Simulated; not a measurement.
# CuF3: a trial structure relaxed, part 3 of 3

Aim: relax CuF3 from this start, Cu3Pd type (P4/mmm, No. 123), and see where it ends.

DFT PBE, scalar-relativistic, plane waves, PAW. Earlier steps stand in the parts before.

### Step 5. Changing settings: hubbard.sites [{species: Cu, l: d, u_eff: 5.0}], hubbard.double_counting fll, mixing.algorithm msr1, mixing.beta 0.05, mixing.ndim 8

input.yaml

```yaml
crystal:
  lattice:
    - [3.6012952477, 0.0, 0.0]
    - [0.0, 3.6012952477, 0.0]
    - [0.0, 0.0, 3.0565079534]
  atoms:
    - { symbol: Cu, position: [0.0, 0.0, 0.0], spin: 0.73 }
    - { symbol: F, position: [0.0, 0.5, 0.5], spin: 0.5 }
    - { symbol: F, position: [0.5, 0.0, 0.5], spin: 0.5 }
    - { symbol: F, position: [0.5, 0.5, 0.0], spin: 0.5 }
basis:
  ecutwfc: 420
kpoints:
  mp_grid: { grid: [14, 14, 16] }
hamiltonian:
  xc: pbe
  hubbard: { sites: [{ species: Cu, l: d, u_eff: 5.0 }], double_counting: fll }
scf:
  occupations: { method: gaussian, width: 0.1 }
  mixing: { algorithm: msr1, beta: 0.05, ndim: 8 }
output:
  forces: true
  eigenvalues: true
  stress: true
magnetization:
  spin_polarized: true
```

Command:

```console
$ dft run input.yaml --threads 1 --pin off --max-ram 2560MiB --backend cpu --events-out ev --progress --plain --runs-dir out
```

What it wrote:

```text
Warning: RAYON_NUM_THREADS=1 ignored (pool sized by the plan → 1); use --threads N
Cu: projections on atomic orbitals take those of the free atom [Ne] 3s2 3p6 3d10 4s1, of charge +0.00 (hamiltonian.pseudopotentials.projection_atoms); the dataset's partial waves leave at most 2.0e-6 of an orbital's norm unspanned inside its sphere
F: projections on atomic orbitals take those of the free atom [He] 2s2 2p5, of charge +0.00 (hamiltonian.pseudopotentials.projection_atoms); the dataset's partial waves leave at most 1.6e-8 of an orbital's norm unspanned inside its sphere
Engine: dft, aarch64-unknown-linux-gnu
Pseudopotentials: kind: paw
Pseudopotential: Cu, paw, valence charge 19, recommended cutoff 420 eV (normal), Cu.paw
Pseudopotential: F, paw, valence charge 7, recommended cutoff 420 eV (normal), F.paw
Functional definition: PBE
  parameter kappa = 0.804
  parameter beta = 0.06672455060314922
  exchange = pbe_x(kappa = kappa, mu = beta*pi^2/3)
  correlation = pbe_c(beta = beta)
Crystal: 4 atoms, lattice volume = 39.641 Å³
Basis set: ecut = 420 eV, 763 PW (Γ), exchange–correlation on 50×50×48 points (8 copies of the dense FFT grid, shifted against one another)
Bands: 26, of which v1, the nominal top of the filled ones, is band 20 counted from 1 (19 counted from 0)
Symmetry: 16 space group operations
Space group: P4/mmm (ITA 123), of the structure as read, at distance tolerance 3.4e-5 Å
Magnetic group: BNS 123.339 (UNI 999), of the structure as read, at distance tolerance 3.4e-5 Å
k-points: 324 of 3136
Non-local potential: Cu, projectors of the file, l = 0: 3, l = 1: 2, l = 2: 3, l = 3: 1
Non-local potential: F, projectors of the file, l = 0: 2, l = 1: 2, l = 2: 1
PAW form: soft (Blöchl's): semilocal exchange-correlation on the pseudo side does not see the compensation charge
PAW one-centre angular grid: Cu, 590 points (default); XC on 64 Gauss nodes
PAW one-centre angular grid: F, 110 points (default); XC on 64 Gauss nodes
Initial density: superposition of atomic densities (chi_scale 0.1, normalization cell, long waves kept (reshape's long-wave potential 0.07 eV rms))
Starting moments: Σ|m| = 2.23 μB on 4 of 4 sites
Initial wavefunctions: pseudopotential atomic-orbital guess
Functional: x = pbe(κ = 0.804, μ = 0.2195149727645171), c = pbe(β = 0.06672455060314922)
SCF iter   1: F=—  HF=-9052.924838 eV  |F-HF|=—  |Δ(HF+E_count)|=         —  Δρ=2.20e-1 (↑9.74e-2 ↓2.20e-1)  dr2=3.32e1  dr2_m=1.80e0  M=1.591 μB ∫|m|=1.683 μB  β_m=0.05  ethr=3.10e-3  ⟨swp⟩=5.1  Hψ=63150  notcnv=0
preconditioner: auto → Kerker (q_TF=auto, 2.732 Å⁻¹)  [metal: Δε(μ)=0.002 eV  Ē_g=17.687 eV  σ=0.100 eV  W_gap=0.01  n_scr=18 (ndim 8)  ℏωp=33.4 eV  f_vac=0.001  D(μ)=3.24/eV (n_scr^D=30)]
spin=Collinear: Kerker preconditioning applied to the charge; magnetization (m = ρ↑ − ρ↓) channel mixes plain (no charge-response kernel on spin).
SCF iter   2: F=—  HF=-9051.335445 eV  |F-HF|=—  |Δ(HF+E_count)|=    1.59e0  Δρ=2.04e-1 (↑8.44e-2 ↓2.04e-1)  dr2=2.82e1  dr2_m=1.69e0  M=1.714 μB ∫|m|=1.800 μB  β_m=0.05  ethr=3.10e-3  ⟨swp⟩=2.0  Hψ=25001  notcnv=0  defer=663
SCF iter   3: F=—  HF=-9044.214262 eV  |F-HF|=—  |Δ(HF+E_count)|=    7.12e0  Δρ=9.61e-2 (↑7.33e-2 ↓9.61e-2)  dr2=5.51e0  dr2_m=8.87e-1  M=2.000 μB ∫|m|=2.050 μB  β_m=0.05  ethr=3.10e-3  ⟨swp⟩=3.6  Hψ=43216  notcnv=0  defer=666
SCF iter   4: F=—  HF=-9043.821911 eV  |F-HF|=—  |Δ(HF+E_count)|=   3.92e-1  Δρ=9.91e-2 (↑5.39e-2 ↓9.91e-2)  dr2=4.89e0  dr2_m=1.31e0  M=2.000 μB ∫|m|=2.064 μB  β_m=0.05  ethr=3.10e-3  ⟨swp⟩=2.1  Hψ=31657  notcnv=0  defer=648
SCF iter   5: F=—  HF=-9043.710230 eV  |F-HF|=—  |Δ(HF+E_count)|=   1.12e-1  Δρ=9.30e-2 (↑5.26e-2 ↓9.30e-2)  dr2=4.45e0  dr2_m=1.18e0  M=2.000 μB ∫|m|=2.065 μB  β_m=0.05  ethr=3.10e-3  ⟨swp⟩=1.0  Hψ=19224  notcnv=0  defer=648
SCF iter   6: F=—  HF=-9043.720947 eV  |F-HF|=—  |Δ(HF+E_count)|=   1.07e-2  Δρ=1.12e-1 (↑2.74e-2 ↓1.12e-1)  dr2=6.30e0  dr2_m=1.38e0  M=1.993 μB ∫|m|=2.069 μB  β_m=0.05  ethr=3.10e-3  ⟨swp⟩=2.1  Hψ=31245  notcnv=0  defer=648
SCF iter   7: F=—  HF=-9043.361116 eV  |F-HF|=—  |Δ(HF+E_count)|=   3.60e-1  Δρ=9.65e-2 (↑3.10e-2 ↓9.65e-2)  dr2=4.67e0  dr2_m=1.10e0  M=2.000 μB ∫|m|=2.073 μB  β_m=0.05  ethr=3.10e-3  ⟨swp⟩=2.0  Hψ=24999  notcnv=0  defer=672
SCF iter   8: F=—  HF=-9044.315874 eV  |F-HF|=—  |Δ(HF+E_count)|=   9.55e-1  Δρ=2.37e-1 (↑4.26e-2 ↓2.37e-1)  dr2=2.57e1  dr2_m=3.64e0  M=1.999 μB ∫|m|=2.079 μB  β_m=0.05  ethr=3.10e-3  ⟨swp⟩=3.4  Hψ=36247  notcnv=0  defer=672
SCF iter   9: F=—  HF=-9043.601876 eV  |F-HF|=—  |Δ(HF+E_count)|=   7.14e-1  Δρ=1.18e-1 (↑2.47e-2 ↓1.18e-1)  dr2=6.10e0  dr2_m=1.23e0  M=1.998 μB ∫|m|=2.071 μB  β_m=0.05  ethr=3.10e-3  ⟨swp⟩=3.0  Hψ=36101  notcnv=0  defer=650
SCF iter  10: F=—  HF=-9042.492943 eV  |F-HF|=—  |Δ(HF+E_count)|=    1.11e0  Δρ=4.61e-2 (↑2.43e-2 ↓4.61e-2)  dr2=5.15e-1  dr2_m=3.21e-1  M=2.000 μB ∫|m|=2.050 μB  β_m=0.05  ethr=3.10e-3  ⟨swp⟩=3.0  Hψ=31685  notcnv=0  defer=679
SCF iter  11: F=—  HF=-9042.703052 eV  |F-HF|=—  |Δ(HF+E_count)|=   2.10e-1  Δρ=8.52e-2 (↑2.12e-2 ↓8.52e-2)  dr2=2.54e0  dr2_m=7.95e-1  M=2.000 μB ∫|m|=2.062 μB  β_m=0.05  ethr=1.29e-3  ⟨swp⟩=2.0  Hψ=24738  notcnv=0  defer=648
SCF iter  12: F=—  HF=-9042.674795 eV  |F-HF|=—  |Δ(HF+E_count)|=   2.83e-2  Δρ=7.90e-2 (↑2.10e-2 ↓7.90e-2)  dr2=2.26e0  dr2_m=6.67e-1  M=2.000 μB ∫|m|=2.062 μB  β_m=0.05  ethr=1.29e-3  ⟨swp⟩=1.0  Hψ=16209  notcnv=0  defer=648
SCF iter  13: F=—  HF=-9042.629002 eV  |F-HF|=—  |Δ(HF+E_count)|=   4.58e-2  Δρ=7.08e-2 (↑2.02e-2 ↓7.08e-2)  dr2=1.83e0  dr2_m=5.36e-1  M=2.000 μB ∫|m|=2.061 μB  β_m=0.05  ethr=1.29e-3  ⟨swp⟩=1.0  Hψ=16200  notcnv=0  defer=648
SCF iter  14: F=—  HF=-9042.554520 eV  |F-HF|=—  |Δ(HF+E_count)|=   7.45e-2  Δρ=5.31e-2 (↑1.95e-2 ↓5.31e-2)  dr2=1.01e0  dr2_m=3.14e-1  M=2.000 μB ∫|m|=2.057 μB  β_m=0.05  ethr=1.29e-3  ⟨swp⟩=2.0  Hψ=21538  notcnv=0  defer=648
SCF iter  15: F=—  HF=-9042.592041 eV  |F-HF|=—  |Δ(HF+E_count)|=   3.75e-2  Δρ=5.91e-2 (↑1.88e-2 ↓5.91e-2)  dr2=1.35e0  dr2_m=3.53e-1  M=2.000 μB ∫|m|=2.060 μB  β_m=0.05  ethr=1.29e-3  ⟨swp⟩=1.0  Hψ=18945  notcnv=0  defer=648
SCF iter  16: F=—  HF=-9043.291449 eV  |F-HF|=—  |Δ(HF+E_count)|=   6.99e-1  Δρ=9.97e-2 (↑2.37e-2 ↓9.97e-2)  dr2=4.90e0  dr2_m=7.04e-1  M=2.000 μB ∫|m|=2.078 μB  β_m=0.05  ethr=1.29e-3  ⟨swp⟩=3.0  Hψ=29481  notcnv=0  defer=648
SCF iter  17: F=—  HF=-9042.965798 eV  |F-HF|=—  |Δ(HF+E_count)|=   3.26e-1  Δρ=1.58e-1 (↑1.49e-2 ↓1.58e-1)  dr2=1.01e1  dr2_m=1.97e0  M=1.999 μB ∫|m|=2.066 μB  β_m=0.05  ethr=1.29e-3  ⟨swp⟩=3.1  Hψ=34391  notcnv=0  defer=679
SCF iter  18: F=—  HF=-9042.753125 eV  |F-HF|=—  |Δ(HF+E_count)|=   2.13e-1  Δρ=8.39e-2 (↑1.49e-2 ↓8.39e-2)  dr2=2.93e0  dr2_m=5.72e-1  M=2.000 μB ∫|m|=2.071 μB  β_m=0.05  ethr=1.29e-3  ⟨swp⟩=3.0  Hψ=33338  notcnv=0  defer=653
Mixer restart at iter 18: flushing history
spin-set hold released at iteration 18 (site moments' squared step at or under half its running peak, from the soft ceiling on): the magnetisation degrees of freedom join the quasi-Newton model from the next iteration; the mixer history was flushed
SCF iter  19: F=—  HF=-9042.613717 eV  |F-HF|=—  |Δ(HF+E_count)|=   1.39e-1  Δρ=6.98e-2 (↑1.29e-2 ↓6.98e-2)  dr2=2.08e0  dr2_m=4.11e-1  M=2.000 μB ∫|m|=2.068 μB  β_m=0.17  ethr=1.29e-3  ⟨swp⟩=2.0  Hψ=23511  notcnv=0  defer=652
SCF iter  20: F=—  HF=-9042.475556 eV  |F-HF|=—  |Δ(HF+E_count)|=   1.38e-1  Δρ=7.17e-2 (↑9.58e-3 ↓7.17e-2)  dr2=1.54e0  dr2_m=3.93e-1  M=2.000 μB ∫|m|=2.066 μB  β_m=0.23  ethr=1.29e-3  ⟨swp⟩=3.3  Hψ=30055  notcnv=0  defer=652
SCF iter  21: F=—  HF=-9042.434008 eV  |F-HF|=—  |Δ(HF+E_count)|=   4.15e-2  Δρ=3.36e-2 (↑6.89e-3 ↓3.36e-2)  dr2=2.70e-1  dr2_m=8.64e-2  M=2.000 μB ∫|m|=2.065 μB  β_m=0.51  ethr=1.29e-3  ⟨swp⟩=2.0  Hψ=24008  notcnv=0  defer=648
SCF iter  22: F=—  HF=-9042.507808 eV  |F-HF|=—  |Δ(HF+E_count)|=   7.38e-2  Δρ=5.22e-2 (↑3.31e-3 ↓5.22e-2)  dr2=9.21e-1  dr2_m=2.33e-1  M=2.000 μB ∫|m|=2.079 μB  β_m=0.23  ethr=6.76e-4  ⟨swp⟩=2.0  Hψ=17429  notcnv=0  defer=648  recentre
SCF iter  23: F=—  HF=-9042.468943 eV  |F-HF|=—  |Δ(HF+E_count)|=   3.89e-2  Δρ=2.69e-2 (↑4.12e-3 ↓2.69e-2)  dr2=1.99e-1  dr2_m=5.68e-2  M=2.000 μB ∫|m|=2.071 μB  β_m=0.36  ethr=6.76e-4  ⟨swp⟩=1.1  Hψ=17990  notcnv=0  defer=648
SCF iter  24: F=—  HF=-9042.486954 eV  |F-HF|=—  |Δ(HF+E_count)|=   1.80e-2  Δρ=9.31e-3 (↑1.24e-3 ↓9.31e-3)  dr2=3.53e-2  dr2_m=7.52e-3  M=2.000 μB ∫|m|=2.080 μB  β_m=0.62  ethr=4.98e-4  ⟨swp⟩=2.1  Hψ=27344  notcnv=0  defer=648
SCF iter  25: F=—  HF=-9042.489613 eV  |F-HF|=—  |Δ(HF+E_count)|=   2.66e-3  Δρ=3.08e-3 (↑7.42e-4 ↓3.08e-3)  dr2=3.05e-3  dr2_m=8.46e-4  M=2.000 μB ∫|m|=2.078 μB  β_m=0.74  ethr=8.83e-5  ⟨swp⟩=1.0  Hψ=18982  notcnv=0  defer=647
SCF iter  26: F=—  HF=-9042.492778 eV  |F-HF|=—  |Δ(HF+E_count)|=   3.16e-3  Δρ=1.06e-2 (↑5.62e-4 ↓1.06e-2)  dr2=3.68e-2  dr2_m=1.01e-2  M=2.000 μB ∫|m|=2.079 μB  β_m=0.74  ethr=7.63e-6  ⟨swp⟩=2.1  Hψ=27457  notcnv=0  defer=647
SCF iter  27: F=—  HF=-9042.490234 eV  |F-HF|=—  |Δ(HF+E_count)|=   2.54e-3  Δρ=4.17e-3 (↑2.17e-4 ↓4.17e-3)  dr2=5.50e-3  dr2_m=1.63e-3  M=2.000 μB ∫|m|=2.078 μB  β_m=0.83  ethr=7.63e-6  ⟨swp⟩=2.0  Hψ=24635  notcnv=0  defer=647
SCF iter  28: F=—  HF=-9042.491638 eV  |F-HF|=—  |Δ(HF+E_count)|=   1.40e-3  Δρ=7.74e-4 (↑1.59e-4 ↓7.74e-4)  dr2=3.72e-4  dr2_m=4.08e-5  M=2.000 μB ∫|m|=2.078 μB  β_m=0.80  ethr=7.63e-6  ⟨swp⟩=1.0  Hψ=19028  notcnv=0  defer=648
SCF iter  29: F=—  HF=-9042.491690 eV  |F-HF|=—  |Δ(HF+E_count)|=   5.19e-5  Δρ=4.97e-4 (↑5.40e-5 ↓4.97e-4)  dr2=7.82e-5  dr2_m=2.17e-5  M=2.000 μB ∫|m|=2.078 μB  β_m=0.90  ethr=9.31e-7  ⟨swp⟩=1.0  Hψ=16722  notcnv=0  defer=648
SCF iter  30: F=—  HF=-9042.491689 eV  |F-HF|=—  |Δ(HF+E_count)|=   1.08e-6  Δρ=2.09e-4 (↑5.20e-5 ↓2.09e-4)  dr2=2.03e-5  dr2_m=3.36e-6  M=2.000 μB ∫|m|=2.078 μB  β_m=0.78  ethr=1.96e-7  ⟨swp⟩=1.2  Hψ=17819  notcnv=0  defer=648
SCF iter  31: F=—  HF=-9042.491688 eV  |F-HF|=—  |Δ(HF+E_count)|=   6.07e-7  Δρ=4.61e-5 (↑1.78e-5 ↓4.61e-5)  dr2=1.11e-6  dr2_m=1.76e-7  M=2.000 μB ∫|m|=2.078 μB  β_m=0.89  ethr=5.08e-8  ⟨swp⟩=1.0  Hψ=16282  notcnv=0  defer=648
SCF iter  32: F=—  HF=-9042.491689 eV  |F-HF|=—  |Δ(HF+E_count)|=   6.17e-7  Δρ=6.18e-5 (↑8.70e-6 ↓6.18e-5)  dr2=1.52e-6  dr2_m=2.74e-7  M=2.000 μB ∫|m|=2.078 μB  β_m=0.89  ethr=2.76e-9  ⟨swp⟩=2.1  Hψ=24275  notcnv=0  defer=648
SCF iter  33: F=-9042.491689 eV  HF=-9042.491689 eV  |F-HF|=4.50e-9  |Δ(HF+E_count)|=   7.49e-8  Δρ=6.59e-6 (↑2.36e-6 ↓6.59e-6)  dr2=1.89e-8  dr2_m=3.54e-9  M=2.000 μB ∫|m|=2.078 μB  ethr=2.50e-10  ⟨swp⟩=8.1  Hψ=70962  notcnv=0
SCF 1 converged in 33 iterations: F = -9042.491689 eV  dr2 = 1.89e-8
Symmetry: 8 space group operations
k-points: 513 of 3136
Initial density: read from a saved state, or passed on in memory by an earlier SCF of this step, an earlier step, the calling program or the single point that the run made first
Starting moments: Σ|m| = 2.23 μB on 4 of 4 sites; this step starts from the density that it was given
Initial wavefunctions: those read from a saved state, or passed on in memory by an earlier step or the calling program
iter 1 solved again at ethr=4.73e-11 eV; its pass at ethr=2.50e-6 eV (dr2=1.89e-8 eV) is discarded
SCF iter   1: F=—  HF=-9042.491689 eV  |F-HF|=—  |Δ(HF+E_count)|=         —  Δρ=6.60e-6 (↑2.37e-6 ↓6.60e-6)  dr2=1.89e-8  dr2_m=3.54e-9  M=2.000 μB ∫|m|=2.078 μB  ethr=4.73e-11  ⟨swp⟩=1.0  Hψ=130163  notcnv=0
preconditioner: auto → Kerker (q_TF=auto, 2.732 Å⁻¹)  [metal: Δε(μ)=0.001 eV  Ē_g=16.564 eV  σ=0.100 eV  W_gap=0.01  n_scr=18 (ndim 8)  ℏωp=33.4 eV  f_vac=0.007  D(μ)=3.52/eV (n_scr^D=38)]
spin=Collinear: Kerker preconditioning applied to the charge; magnetization (m = ρ↑ − ρ↓) channel mixes plain (no charge-response kernel on spin).
SCF iter   2: F=—  HF=-9042.491689 eV  |F-HF|=—  |Δ(HF+E_count)|=   1.05e-7  Δρ=7.02e-5 (↑5.48e-6 ↓7.02e-5)  dr2=1.91e-6  dr2_m=3.86e-7  M=2.000 μB ∫|m|=2.078 μB  β_m=0.05  ethr=4.73e-11  ⟨swp⟩=5.0  Hψ=79720  notcnv=0
SCF iter   3: F=—  HF=-9042.491689 eV  |F-HF|=—  |Δ(HF+E_count)|=   5.90e-8  Δρ=4.45e-5 (↑3.50e-6 ↓4.45e-5)  dr2=7.95e-7  dr2_m=1.55e-7  M=2.000 μB ∫|m|=2.078 μB  β_m=0.09  ethr=4.73e-11  ⟨swp⟩=2.1  Hψ=45390  notcnv=0
SCF iter   4: F=-9042.491689 eV  HF=-9042.491689 eV  |F-HF|=9.78e-9  |Δ(HF+E_count)|=   3.96e-8  Δρ=4.03e-6 (↑1.62e-6 ↓4.03e-6)  dr2=1.04e-8  dr2_m=1.24e-9  M=2.000 μB ∫|m|=2.078 μB  ethr=4.73e-11  ⟨swp⟩=1.0  Hψ=77034  notcnv=0
SCF 2 converged in 4 iterations: F = -9042.491689 eV  dr2 = 1.04e-8
k-points: 576 of 3136
iter 1 solved again at ethr=4.73e-11 eV; its pass at ethr=2.50e-6 eV (dr2=1.89e-8 eV) is discarded
SCF iter   1: F=—  HF=-9042.491689 eV  |F-HF|=—  |Δ(HF+E_count)|=         —  Δρ=6.60e-6 (↑2.37e-6 ↓6.60e-6)  dr2=1.89e-8  dr2_m=3.54e-9  M=2.000 μB ∫|m|=2.078 μB  ethr=4.73e-11  ⟨swp⟩=1.0  Hψ=146357  notcnv=0
spin=Collinear: Kerker preconditioning applied to the charge; magnetization (m = ρ↑ − ρ↓) channel mixes plain (no charge-response kernel on spin).
SCF iter   2: F=—  HF=-9042.491689 eV  |F-HF|=—  |Δ(HF+E_count)|=   1.05e-7  Δρ=7.02e-5 (↑5.48e-6 ↓7.02e-5)  dr2=1.91e-6  dr2_m=3.86e-7  M=2.000 μB ∫|m|=2.078 μB  β_m=0.05  ethr=4.73e-11  ⟨swp⟩=5.0  Hψ=89884  notcnv=0
SCF iter   3: F=—  HF=-9042.491689 eV  |F-HF|=—  |Δ(HF+E_count)|=   5.90e-8  Δρ=4.45e-5 (↑3.50e-6 ↓4.45e-5)  dr2=7.95e-7  dr2_m=1.55e-7  M=2.000 μB ∫|m|=2.078 μB  β_m=0.09  ethr=4.73e-11  ⟨swp⟩=2.1  Hψ=50957  notcnv=0
SCF iter   4: F=-9042.491689 eV  HF=-9042.491689 eV  |F-HF|=9.78e-9  |Δ(HF+E_count)|=   3.96e-8  Δρ=4.03e-6 (↑1.62e-6 ↓4.03e-6)  dr2=1.04e-8  dr2_m=1.24e-9  M=2.000 μB ∫|m|=2.078 μB  ethr=4.73e-11  ⟨swp⟩=1.0  Hψ=86487  notcnv=0
SCF 3 converged in 4 iterations: F = -9042.491689 eV  dr2 = 1.04e-8
SCF converged after 33 iterations
Magnetization: 2.0000 μB (21.0000 up, 19.0000 down)
Absolute magnetization: 2.0758 μB (∫|ρ↑−ρ↓|, with the PAW one-centre terms)
Spin contamination: 0.0040 ħ² per cell (⟨S²⟩ above its minimum at these occupations)
Per-site moments (μB) at R_I (Å): [(0.4766240491134422, 0.9742244092999441), (0.4406313751419221, 0.9742244092999441), (0.4406313751419221, 0.9742244092999441), (0.6697473721690141, 0.9742244092999441)]
Free energy (F): -9042.491689 eV
Harris-Foulkes:  -9042.491689 eV  (|F-HF|=4.50e-9)
Internal energy: -9042.474078 eV  (E = F + TS)
E sigma→0 (E₀):  -9042.482883 eV
Entropy (-TS):   -0.017610 eV (-4.403 meV/atom)
Fermi energy:    5.277877 eV
--- Per-component energies (eV) ---
  E_band       = -598.200710
  E_kinetic    = 906.591952
  E_local      = -6177.793709  (includes V_loc(G=0)·N_el)
  E_nonlocal   = 627.404446
  E_hartree    = 2574.854417
  E_xc         = -321.395060
  E_vxc        = -412.301681  (∫ρ·V_xc dr)
  E_hubbard    = 0.968399  (on-site DFT+U / exact-exchange correction)
  E_vhub       = -21.861483  (the Hubbard potential's part of the band-sum identity)
  E_paw        = -2274.575916  (= ΣΔE_a)
  E_vpaw       = -669.946397  (= ΣTr[D̂ρ^β])
  E_aug_tail   = 0.006492  (compensation charges beyond the density's cutoff)
  E_ewald      = -4378.535099
  E_smearing   = -0.017610  (= −TS)
  E_closure    = -0.000000  (closes the sum)
  Σ components = -9042.491689   (vs F -9042.491689, Δ=0.00e0)
--- Forces (eV/Å), atoms counted from 1 ---
  atom   1  Cu    -0.00000000    -0.00000000     0.00000000
  atom   2  F      0.00000000    -0.00000000     0.00000000
  atom   3  F     -0.00000000    -0.00000000     0.00000000
  atom   4  F      0.00000000     0.00000000     0.00000000
  max |Σ_I F_I| component: 3.00e-29 eV/Å
--- Stress (GPa, compression-positive) ---
        3.074524       0.000000       0.000000
        0.000000       3.074524       0.000000
        0.000000       0.000000       1.324835
  P = ⅓ Tr σ = 2.4913 GPa (24.913 kbar)
--- Band table (eV; the first three rows and the last of 648) ---
  k-point 0 ↑: bands = ["-104.8491", "-62.5587", "-62.0883", "-62.0883", "-17.3288", "-15.6660", "-15.2835", "0.7136", "0.7136", "1.4363", "2.2837", "2.5683", "2.5683", "2.8932", "2.9578", "3.0729", "3.0729", "3.2254", "4.1060", "4.5228", "4.5228", "8.5688", "20.5058", "20.5058", "21.5137", "22.1864"]
  k-point 1 ↑: bands = ["-104.8491", "-62.5589", "-62.0883", "-62.0883", "-17.3087", "-15.6609", "-15.3006", "0.7155", "0.7155", "1.4101", "2.3102", "2.4884", "2.4884", "2.6803", "2.9595", "3.1850", "3.1850", "3.4157", "4.0263", "4.4947", "4.4947", "8.6907", "20.4555", "20.4555", "21.2227", "21.8723"]
  k-point 2 ↑: bands = ["-104.8489", "-62.5596", "-62.0883", "-62.0883", "-17.2492", "-15.6462", "-15.3514", "0.7175", "0.7175", "1.3391", "2.3519", "2.3605", "2.3605", "2.3841", "2.9642", "3.4106", "3.4106", "3.6793", "3.8172", "4.4125", "4.4125", "9.0302", "20.1998", "20.3134", "20.3134", "22.0020"]
  k-point 323 ↓: bands = ["-104.2549", "-61.8414", "-61.5818", "-61.5818", "-15.1928", "-15.1928", "-14.8262", "0.9686", "1.0539", "1.0539", "1.0804", "3.2397", "3.3538", "3.5575", "4.3658", "4.3658", "4.4661", "5.1389", "5.3551", "5.3551", "6.0095", "11.3450", "17.6854", "19.4748", "19.4748", "24.0519"]
Occupation matrices written to <dir>
```

It took 3.3 min on 1 thread of Arm Neoverse V2, shared host; peak memory 1.2 GiB.

```tsv
run	ending	energy change	pressure (GPa)	gap (eV)	abs. moment (μB)	force (eV/Å)	cycles	time
step 4	converged	0	0.0	0.00	2.08	0.00	-	4.8 min
variant	converged	+290.6 meV/atom (U changed: no physical gain or loss)	2.5	0.00	2.08	0.00	33	3.3 min
```

Changing the Hubbard U and mixing moves the energy by +290.6 meV/atom, and the pressure goes from 0.0 to 2.5 GPa. The U term adds an energy of its own, so the shift says nothing about which run is better.

### Step 6. Results

This closing draws on all 3 parts. Changes of volume or cell count from the first structure of part 1.

Formation energies count from the elements, computed with the same settings in runs not shown here.

```
                          quantity                                                                      value
                              cell  a = 3.601 Å, b = 3.601 Å, c = 3.057 Å, α = 90.00°, β = 90.00°, γ = 90.00°
                       space group                                                           P4/mmm (No. 123)
                            volume                                                               9.91 Å³/atom
                   gap on the mesh                                                               none (metal)
formation energy from the elements                                                             -0.422 eV/atom
                    largest moment                                                                    0.66 μB
```

What this shows: The space group stayed P4/mmm, and from the first guess the volume went from 10.66 to 9.91 Å³/atom. With -0.42 eV/atom it lies under the elements, which doesn't yet make it stable against other compounds of them.
